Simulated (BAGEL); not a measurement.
# CH3BClNO (SMILES [H]/N=C(/Cl)OB): HF/3-21G (density fitting with qzvpp-jkfit)

What is the vertical singlet–triplet gap of CH3BClNO at HF/3-21G (density fitting with qzvpp-jkfit)? 

The results are computed with BAGEL 1.2.2.

2 further runs of the same task are left out: 2 set aside as unsound or not needed.

## (1) The system as given

CH3BClNO: 8 atoms, total charge 0, spin state singlet. As SMILES, `[H]/N=C(/Cl)OB`. Geometry: relaxed at PBE0-D4/def2-TZVP. This is one conformer, not always the lowest.

Bond lengths: B1–O2 1.360 Å, O2–C3 1.360 Å, C3–N4 1.245 Å, C3–Cl5 1.719 Å, B1–H6 1.190 Å, B1–H7 1.196 Å, N4–H8 1.018 Å. Angles: B1–O2–C3 123.0°, O2–C3–N4 128.9°, O2–C3–Cl5 110.0°, N4–C3–Cl5 121.1°, O2–B1–H6 115.9°, O2–B1–H7 119.8°, C3–N4–H8 111.8°, H6–B1–H7 124.3°.

## (2) A single-point energy at HF/3-21G (density fitting with qzvpp-jkfit)

Contents of hf.json:

```json
{ "bagel": [

{
  "title": "molecule",
  "basis": "3-21g",
  "df_basis": "qzvpp-jkfit",
  "angstrom": true,
  "geometry": [
    { "atom": "B", "xyz": [      -0.778100,       1.060300,       0.318100 ] },
    { "atom": "O", "xyz": [       0.509700,       0.629600,       0.237600 ] },
    { "atom": "C", "xyz": [       0.859000,      -0.563700,      -0.314300 ] },
    { "atom": "N", "xyz": [       0.324100,      -1.679100,      -0.170300 ] },
    { "atom": "Cl", "xyz": [       2.271000,      -0.374900,      -1.276700 ] },
    { "atom": "H", "xyz": [      -0.944100,       2.100400,       0.873000 ] },
    { "atom": "H", "xyz": [      -1.656100,       0.401400,      -0.157000 ] },
    { "atom": "H", "xyz": [      -0.493400,      -1.631200,       0.433900 ] }
  ]
},

{
  "title": "hf"
},

{
  "title": "print",
  "file": "orbitals.molden",
  "orbitals": true
}

]}
```

Launch:

```sh
BAGEL_NUM_THREADS=1 BAGEL hf.json > hf.out
```

Log:

```text
* using 1 threads per process

  ===============================================================
  ===============================================================

  *** Geometry ***

  { "atom" : "B", "xyz" : [     -1.470396,      2.003677,      0.601122 ] },
  { "atom" : "O", "xyz" : [      0.963193,      1.189772,      0.448999 ] },
  { "atom" : "C", "xyz" : [      1.623275,     -1.065239,     -0.593941 ] },
  { "atom" : "N", "xyz" : [      0.612460,     -3.173039,     -0.321820 ] },
  { "atom" : "Cl", "xyz" : [      4.291568,     -0.708458,     -2.412613 ] },
  { "atom" : "H", "xyz" : [     -1.784090,      3.969181,      1.649731 ] },
  { "atom" : "H", "xyz" : [     -3.129575,      0.758536,     -0.296687 ] },
  { "atom" : "H", "xyz" : [     -0.932391,     -3.082521,      0.819952 ] },

  Number of auxiliary basis functions:      486

  Since a DF basis is specified, we compute 2- and 3-index integrals:
    o Being stored without compression. Storage requirement is 0.012 GB

  Number of basis functions:       55
  Number of electrons      :       46

    * METHOD: MOLECULE                             0.16

  *** RHF ***

  === Nuclear Repulsion ===
   201.6289761501

      * DIIS with orbital gradients will be used.

  === RHF iteration (3-21g) ===
      0       -649.63720822          0.02592194           0.04
      1       -649.75501185          0.01717100           0.03
      2       -649.81127226          0.00196953           0.03
      3       -649.81329237          0.00120146           0.03
      4       -649.81372593          0.00032887           0.03
      5       -649.81382532          0.00010943           0.03
      6       -649.81383501          0.00002964           0.03
      7       -649.81383568          0.00000776           0.03
      8       -649.81383572          0.00000249           0.03
      9       -649.81383572          0.00000137           0.03
     10       -649.81383572          0.00000044           0.03
     11       -649.81383572          0.00000014           0.03
     12       -649.81383572          0.00000004           0.03
     13       -649.81383572          0.00000002           0.03
     14       -649.81383572          0.00000001           0.03
    * SCF iteration converged.

    * Permanent dipole moment:
           (    0.913781,    -0.375460,    -0.449378) a.u.

    * METHOD: HF                                   0.63

    * METHOD: PRINT                                0.01

  ===============================================================
```

Wall time 1.1 s (1 thread of Arm Neoverse V2, shared host); peak memory 0.086 GiB.

## (3) The triplet

Contents of input.json:

```json
{ "bagel": [

{
  "title": "molecule",
  "basis": "3-21g",
  "df_basis": "qzvpp-jkfit",
  "angstrom": "true",
  "geometry": [
    { "atom": "B", "xyz": [   -0.778100,    1.060300,    0.318100 ] },
    { "atom": "O", "xyz": [    0.509700,    0.629600,    0.237600 ] },
    { "atom": "C", "xyz": [    0.859000,   -0.563700,   -0.314300 ] },
    { "atom": "N", "xyz": [    0.324100,   -1.679100,   -0.170300 ] },
    { "atom": "Cl", "xyz": [    2.271000,   -0.374900,   -1.276700 ] },
    { "atom": "H", "xyz": [   -0.944100,    2.100400,    0.873000 ] },
    { "atom": "H", "xyz": [   -1.656100,    0.401400,   -0.157000 ] },
    { "atom": "H", "xyz": [   -0.493400,   -1.631200,    0.433900 ] }
  ]
},
{
  "title": "uhf",
  "nopen": 2
},
{
  "title": "print",
  "file": "orbitals.molden",
  "orbitals": "true"
}

]}
```

Launch:

```sh
BAGEL_NUM_THREADS=1 BAGEL input.json > input.out
```

Log:

```text
* using 1 threads per process

  ===============================================================
  ===============================================================

  *** Geometry ***

  { "atom" : "B", "xyz" : [     -1.470396,      2.003677,      0.601122 ] },
  { "atom" : "O", "xyz" : [      0.963193,      1.189772,      0.448999 ] },
  { "atom" : "C", "xyz" : [      1.623275,     -1.065239,     -0.593941 ] },
  { "atom" : "N", "xyz" : [      0.612460,     -3.173039,     -0.321820 ] },
  { "atom" : "Cl", "xyz" : [      4.291568,     -0.708458,     -2.412613 ] },
  { "atom" : "H", "xyz" : [     -1.784090,      3.969181,      1.649731 ] },
  { "atom" : "H", "xyz" : [     -3.129575,      0.758536,     -0.296687 ] },
  { "atom" : "H", "xyz" : [     -0.932391,     -3.082521,      0.819952 ] },

  Number of auxiliary basis functions:      486

  Since a DF basis is specified, we compute 2- and 3-index integrals:
    o Being stored without compression. Storage requirement is 0.012 GB

  Number of basis functions:       55
  Number of electrons      :       46

    * METHOD: MOLECULE                             0.17

  *** Open-shell HF ***

  === Nuclear Repulsion ===
   201.6289761501

      * DIIS with orbital gradients will be used.

  === UHF iteration (3-21g) ===
      0       -649.37591621          0.04969754           0.07
      1       -649.49598208          0.03435765           0.07
      2       -649.53616066          0.02394187           0.07
      3       -649.56793422          0.00278678           0.07
      4       -649.57091203          0.00168661           0.07
      5       -649.57297028          0.00094488           0.07
      6       -649.57353984          0.00043731           0.07
      7       -649.57367283          0.00030533           0.08
      8       -649.57373935          0.00020499           0.07
      9       -649.57377773          0.00012202           0.07
     10       -649.57379013          0.00006846           0.07
     11       -649.57379336          0.00004861           0.07
     12       -649.57379484          0.00003940           0.07
     13       -649.57379621          0.00003037           0.07
     14       -649.57379720          0.00002087           0.07
     15       -649.57379765          0.00001347           0.07
     16       -649.57379788          0.00000796           0.07
     17       -649.57379795          0.00000551           0.07
     18       -649.57379799          0.00000387           0.07
     19       -649.57379802          0.00000274           0.07
     20       -649.57379806          0.00000184           0.07
     21       -649.57379808          0.00000117           0.07
     22       -649.57379809          0.00000096           0.07
     23       -649.57379810          0.00000077           0.07
     24       -649.57379812          0.00000057           0.07
     25       -649.57379813          0.00000044           0.07
     26       -649.57379814          0.00000038           0.07
     27       -649.57379815          0.00000035           0.07
     28       -649.57379816          0.00000028           0.07
     29       -649.57379817          0.00000024           0.08
     30       -649.57379818          0.00000020           0.08
     31       -649.57379819          0.00000016           0.08
     32       -649.57379819          0.00000014           0.08
     33       -649.57379819          0.00000009           0.08
     34       -649.57379819          0.00000007           0.08
     35       -649.57379820          0.00000005           0.08
     36       -649.57379820          0.00000004           0.08
     37       -649.57379820          0.00000003           0.07
     38       -649.57379820          0.00000003           0.07
     39       -649.57379820          0.00000002           0.07
     40       -649.57379820          0.00000001           0.07
     41       -649.57379820          0.00000001           0.07
     42       -649.57379820          0.00000001           0.07
    * SCF iteration converged.

    * S^2 (UHF) is 2.0147

    * Permanent dipole moment:
           (    1.152870,    -0.619636,    -0.527597) a.u.

    * METHOD: UHF                                  3.27

    * METHOD: PRINT                                0.01

  ===============================================================
```

Wall time 3.9 s (1 thread of Arm Neoverse V2, shared host); peak memory 0.084 GiB.

## (4) What came out

At HF/3-21G (density fitting with qzvpp-jkfit):

| quantity | value |
| --- | --- |
| singlet: total energy | -649.81384 Eh |
| singlet: dipole moment | 2.76 D |
| singlet: HOMO energy | -11.83 eV |
| singlet: LUMO energy | 2.43 eV |
| singlet: HOMO–LUMO gap | 14.26 eV |
| triplet: total energy | -649.57380 Eh |
| triplet: dipole moment | 3.59 D |
| triplet: ⟨S²⟩ | 2.015 |
| vertical energy of the triplet above the singlet | 6.532 eV |

At this shape the triplet lies 6.53 eV (151 kcal/mol) above the singlet.
